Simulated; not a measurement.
# NiO (Fm-3m): probes of nuclei, edges and cores

Aim: for NiO (Fm-3m) in the cell below, make these runs: field gradients and densities at the nuclei; the cell as listed in the source, atoms relaxed.

Method: DFT PBE, scalar-relativistic, plane waves, PAW.

**1. The starting structure**

Symmetry: R-3m, No. 166, trigonal system. Conventional cell: a = 2.971 Å, b = 2.971 Å, c = 7.229 Å, α = 90.00°, β = 90.00°, γ = 120.00°. Ni (site symmetry -3m) has 6 O at 2.10 Å as nearest neighbours. Around O (site symmetry -3m) lie 6 Ni at 2.10 Å.

Structure file:

```cif
data_structure
_symmetry_space_group_name_H-M 'R-3m:H'
_symmetry_Int_Tables_number 166
_cell_length_a 2.9709
_cell_length_b 2.9709
_cell_length_c 7.2294
_cell_angle_alpha 90.000
_cell_angle_beta 90.000
_cell_angle_gamma 120.000
_cell_volume 55.26
loop_
_atom_site_label
_atom_site_type_symbol
_atom_site_symmetry_multiplicity
_atom_site_Wyckoff_symbol
_atom_site_fract_x
_atom_site_fract_y
_atom_site_fract_z
_atom_site_occupancy
Ni1 Ni 3 a 0.00000 0.00000 0.00000 1
O1 O 3 b 0.33333 0.66667 0.16667 1
```

An earlier run at PBE left this cell at 9.210 Å³/atom and 0.00 GPa (10×10×10 mesh). The large moments point both ways and cancel.

**2. Field gradients and densities at the nuclei**

input.yaml

```yaml
crystal:
  lattice:
    - [0.0, 1.7152328077, 4.8195767165]
    - [-1.4854351849, -0.8576164038, 4.8195767165]
    - [1.4854351849, -0.8576164038, 4.8195767165]
  atoms:
    - { symbol: Ni, position: [0.5, -0.5, 0.5], spin: 1.51 }
    - { symbol: O, position: [0.2499993919, 0.2499993919, 0.2499993919] }
    - { symbol: Ni, position: [1.0, 0.0, 1.0], spin: -1.51 }
    - { symbol: O, position: [0.7500006081, 0.7500006081, 0.7500006081] }
basis:
  ecutwfc: 420
  ecutrho_ratio: 4
kpoints:
  mp_grid: { grid: [10, 10, 10] }
hamiltonian:
  xc: pbe
scf:
  occupations: { method: gaussian, width: 0.05 }
  lower_state_search: "off"
output:
  forces: true
  stress: true
  eigenvalues: true
  populations: true
  efg:
    contact_densities: true
    quadrupole_moments_barn: { O: -0.02558, Ni: 0.162 }
magnetization:
  spin_polarized: true
checkpoint:
  read: start.run
  write: ck
  compress: false
  write_wavefunctions: false
  write_every: 100000
```

The run starts from a saved state of the same cell, the folder start.run.

The run is started by

```sh
$ dft run input.yaml --threads 1 --pin off --max-ram 2560MiB --backend cpu --events-out ev --progress --plain --runs-dir out
```

Standard output:

```text
Warning: checkpoint.read: spin seed differs: saved f8ec00234412…, current 64168c0262e1…; the loaded state replaces the seed-built initial guess (but the starting_ns of a DFT+U solve that opens without the state's occupation matrices), so the run may converge into the producing seed's basin, or, where the symmetry group that follows from this deck's starting moments and starting_ns does not hold the saved magnetisation, lose that magnetisation at its first build. Where atoms have moved since the state was saved, this difference can also decide whether moments are moved with them. A self-consistent run of this deck without the state starts from its starting moments and, under a DFT+U term, its starting_ns
Warning: RAYON_NUM_THREADS=1 ignored (pool sized by the plan → 1); use --threads N
basis.fft_grid_basis auto: the FFT boxes are laid along the combinations [[1, 0, -1], [0, 1, -1], [0, 0, 1]] of the cell's own vectors, 2.971, 2.971 and 5.116 Å long. The dense box has 20×20×36 points. Along the cell's own vectors, as sized, it would have 36×36×36, 3.24 times as many. Of the 12 symmetry operations that the crystal satisfies within crystal.symmetry.tolerance (time reversal apart; of a slab, those that keep its plane) the dense box along the cell's own vectors carries 12, and the one as laid loses 8 of those. basis.fft_grid_basis: typed keeps the cell's own vectors: state it where this run's energies or levels are differenced outside the engine with another run's, or held beside a run that keeps those vectors.
Engine: dft, aarch64-unknown-linux-gnu
Pseudopotentials: kind: paw
Pseudopotential: Ni, paw, valence charge 18, recommended cutoff 420 eV (normal), Ni.paw
Pseudopotential: O, paw, valence charge 6, recommended cutoff 420 eV (normal), O.paw
Functional definition: PBE
  parameter kappa = 0.804
  parameter beta = 0.06672455060314922
  exchange = pbe_x(kappa = kappa, mu = beta*pi^2/3)
  correlation = pbe_c(beta = beta)
Crystal: 4 atoms, lattice volume = 36.839 Å³
Basis set: ecut = 420 eV, 707 PW (Γ), FFT grids on a1−a3, a2−a3, a3, exchange–correlation on 40×40×72 points (8 copies of the dense FFT grid, shifted against one another)
Bands: 31, of which v1, the nominal top of the filled ones, is band 24 counted from 1 (23 counted from 0)
Symmetry: 12 space group operations
Space group: R-3m (ITA 166), of the structure as read, at distance tolerance 3.3e-5 Å
Magnetic group: BNS 166.102 (UNI 1332), of the structure as read, at distance tolerance 3.3e-5 Å
k-points: 116 of 1000
Non-local potential: Ni, projectors of the file, l = 0: 3, l = 1: 2, l = 2: 3, l = 3: 1
Non-local potential: O, projectors of the file, l = 0: 2, l = 1: 2, l = 2: 1
PAW form: soft (Blöchl's): semilocal exchange-correlation on the pseudo side does not see the compensation charge
PAW one-centre angular grid: Ni, 590 points (default); XC on 64 Gauss nodes
PAW one-centre angular grid: O, 110 points (default); XC on 64 Gauss nodes
Initial density: read from a saved state, or passed on in memory by an earlier SCF of this step, an earlier step, the calling program or the single point that the run made first
Stability of the state it starts from, as read at its close in the collinear treatment: not read negative (Ritz values of 1 − χ₀K, real part plus size of imaginary part, from 0.93 to 7.0, by its mixing steps under the symmetry group of the SCF that read it); its run was given moments
Starting moments: Σ|m| = 3.02 μB on 2 of 4 sites; this step starts from the density that it was given
Initial wavefunctions: pseudopotential atomic-orbital guess
Functional: x = pbe(κ = 0.804, μ = 0.2195149727645171), c = pbe(β = 0.06672455060314922)
the translation (0.5, 0.5, 0.5) carries every atom to within crystal.symmetry.tolerance of an atom of its element with the starting moment reversed, but both spin channels are solved: the run starts from a saved state that isn't shown to keep it, or this solve from the single point that its walk made first
iter 1 solved again at ethr=1.20e-8 eV; its pass at ethr=3.10e-3 eV (dr2=5.76e-6 eV) is discarded
SCF iter   1: F=—  HF=-12811.880966 eV  |F-HF|=—  |Δ(HF+E_count)|=         —  Δρ=3.94e-7 (↑3.73e-7 ↓3.94e-7)  dr2=1.41e-10  dr2_m=2.06e-12  M=0.000 μB ∫|m|=3.029 μB  β_m=0.30  ethr=1.20e-8  ⟨swp⟩=3.4  Hψ=47016  notcnv=0
eigensolver tolerance schedule: the retry pair's looser diagonalisation over-reported the residual by 40995.71 of it (diagonalisation noise at 0.19 of the residual, at the tolerance the schedule requests for it); recorded, not acted on — ethr = c·dr2/N_el stays at c = 1.0e-1
preconditioner: auto → none  [insulator: Δε(μ)=0.957 eV  Ē_g=12.124 eV  σ=0.050 eV  W_gap=1.00  n_scr=16 (ndim 8)  ℏωp=34.6 eV  f_vac=0.000  D(μ)=0.00/eV (n_scr^D=0)  ε∞_Penn≈9.1]
SCF iter   2: F=-12811.880966 eV  HF=-12811.880966 eV  |F-HF|=2.64e-10  |Δ(HF+E_count)|=   5.76e-9  Δρ=5.43e-7 (↑4.92e-7 ↓5.43e-7)  dr2=2.77e-10  dr2_m=7.47e-12  M=0.000 μB ∫|m|=3.029 μB  ethr=1.00e-12  ⟨swp⟩=5.9  Hψ=25680  notcnv=0
SCF 1 converged in 2 iterations: F = -12811.880966 eV  dr2 = 2.77e-10
SCF converged after 2 iterations
Magnetization: 0.0000 μB (24.0000 up, 24.0000 down)
Absolute magnetization: 3.0269 μB (∫|ρ↑−ρ↓|, with the PAW one-centre terms)
Spin contamination: 1.5225 ħ² per cell (⟨S²⟩ above its minimum at these occupations)
Per-site moments (μB) at R_I (Å): [(1.3709458361966047, 0.8646547470007359), (-1.046797666212151e-7, 0.8646547470007362), (-1.3709483308869954, 0.8646589165411361), (-1.0467976641489752e-7, 0.8646547470007359)]
Free energy (F): -12811.880966 eV
Harris-Foulkes:  -12811.880966 eV  (|F-HF|=2.64e-10)
Internal energy: -12811.880966 eV  (E = F + TS)
E sigma→0 (E₀):  -12811.880966 eV
Fermi energy:    14.142579 eV
--- Per-component energies (eV) ---
  E_band       = -662.699869
  E_kinetic    = 903.577461
  E_local      = -8037.624688  (includes V_loc(G=0)·N_el)
  E_nonlocal   = 1385.451766
  E_hartree    = 3311.243549
  E_xc         = -311.903410
  E_vxc        = -400.081727  (∫ρ·V_xc dr)
  E_paw        = -3584.759182  (= ΣΔE_a)
  E_vpaw       = -1136.516686  (= ΣTr[D̂ρ^β])
  E_aug_tail   = 0.005839  (compensation charges beyond the density's cutoff)
  E_ewald      = -6477.872301
  E_smearing   = -0.000000  (= −TS)
  E_closure    = 0.000000  (closes the sum)
  Σ components = -12811.880966   (vs F -12811.880966, Δ=0.00e0)
--- Forces (eV/Å), atoms counted from 1 ---
  atom   1  Ni     0.00000000    -0.00000000     0.00000000
  atom   2  O     -0.00000000     0.00000000     0.00009316
  atom   3  Ni     0.00000000     0.00000000     0.00000000
  atom   4  O      0.00000000    -0.00000000    -0.00009316
  max |Σ_I F_I| component: 2.71e-20 eV/Å
--- Stress (GPa, compression-positive) ---
        0.001291      -0.000000       0.000000
       -0.000000       0.001291      -0.000000
        0.000000      -0.000000      -0.005501
  P = ⅓ Tr σ = -0.0010 GPa (-0.010 kbar)
--- PAW observables at the nuclei: V_zz in 10²¹ V/m², potentials from the cell's mean, atoms counted from 1 ---
  atom   1  Ni V_zz =    +0.089202   η = 0.0000   by run symmetry: allowed   C_q = +0.3494 MHz
            electrostatic potential = -3571.847327 V   contact ρ = 130385.686939 e/Å³   contact ρ_s (e/Å³): all electrons -2.921217, valence +1.196203
  atom   2  O  V_zz =    -0.422466   η = 0.0000   by run symmetry: allowed   C_q = +0.2613 MHz
            electrostatic potential = -627.333845 V   contact ρ = 2158.449642 e/Å³   contact ρ_s (e/Å³): all electrons +0.000047, valence +0.000045
  atom   3  Ni V_zz =    +0.089290   η = 0.0000   by run symmetry: allowed   C_q = +0.3498 MHz
            electrostatic potential = -3571.847341 V   contact ρ = 130385.686470 e/Å³   contact ρ_s (e/Å³): all electrons +2.921276, valence -1.196147
  atom   4  O  V_zz =    -0.422466   η = 0.0000   by run symmetry: allowed   C_q = +0.2613 MHz
            electrostatic potential = -627.333845 V   contact ρ = 2158.449642 e/Å³   contact ρ_s (e/Å³): all electrons +0.000047, valence +0.000045
--- Band table (eV; the first three rows and the last of 232) ---
  k-point 0 ↑: bands = ["-90.0878", "-88.3052", "-50.4854", "-50.4692", "-50.4692", "-48.7474", "-48.7324", "-48.7324", "-5.9432", "-4.5568", "6.2116", "8.7441", "8.7441", "11.3751", "11.3751", "11.4273", "11.8362", "11.8362", "11.9554", "12.1720", "12.1720", "13.1095", "13.1095", "13.3847", "15.7418", "15.7418", "15.7672", "19.7598", "24.3063", "28.1531", "28.1531"]
  k-point 1 ↑: bands = ["-90.0876", "-88.3051", "-50.4851", "-50.4712", "-50.4697", "-48.7471", "-48.7347", "-48.7330", "-5.8410", "-4.5416", "6.3861", "8.6897", "8.7729", "10.3726", "10.9454", "10.9644", "11.8919", "12.1480", "12.1725", "12.2719", "12.6387", "13.1510", "13.1828", "13.3687", "15.4023", "15.6781", "16.4470", "20.3742", "24.1602", "27.3431", "28.4079"]
  k-point 2 ↑: bands = ["-90.0872", "-88.3046", "-50.4844", "-50.4765", "-50.4711", "-48.7463", "-48.7407", "-48.7345", "-5.5606", "-4.5005", "6.8518", "8.4951", "8.8438", "9.0422", "10.2791", "10.3968", "11.8507", "12.2876", "12.3689", "12.5833", "12.8743", "13.2073", "13.3116", "13.4324", "14.9792", "15.5256", "17.9263", "21.7127", "23.7814", "25.9328", "28.1993"]
  k-point 115 ↓: bands = ["-90.0878", "-88.3052", "-50.4853", "-50.4692", "-50.4692", "-48.7475", "-48.7325", "-48.7325", "-5.3151", "-5.3080", "8.2527", "8.2938", "9.2415", "9.2415", "10.0002", "10.0002", "11.9575", "11.9575", "12.3588", "12.9038", "12.9038", "13.0436", "13.5712", "13.5712", "15.2266", "15.2266", "18.4367", "18.5706", "26.4176", "26.5063", "30.4255"]
--- Löwdin populations: 4 sites ---
  site symbol       q [e]    m [muB]
     0     Ni     16.9622     1.3439
     1      O      6.9289     0.0000
     2     Ni     16.9623    -1.3439
     3      O      6.9289     0.0000
  spilling = 0.004536 (of n_electrons = 48.000000)
```

Wall time 17 s (1 thread of Arm Neoverse V1, shared host); peak memory 0.48 GiB.

Result: volume 9.210 Å³/atom, pressure 0.00 GPa, mesh gap 0.96 eV, moments in the atoms' spheres Ni 1.37, -1.37 μB.

| site | Vzz (10²¹ V/m²) | η | isotope | CQ (MHz) |
| --- | --- | --- | --- | --- |
| Ni1 | 0.089 | 0.00 | 61Ni | 0.35 |
| O2 | -0.422 | 0.00 | 17O | 0.26 |
| Ni3 | 0.089 | 0.00 | 61Ni | 0.35 |
| O4 | -0.422 | 0.00 | 17O | 0.26 |

(Continued in part 2 of 2.)
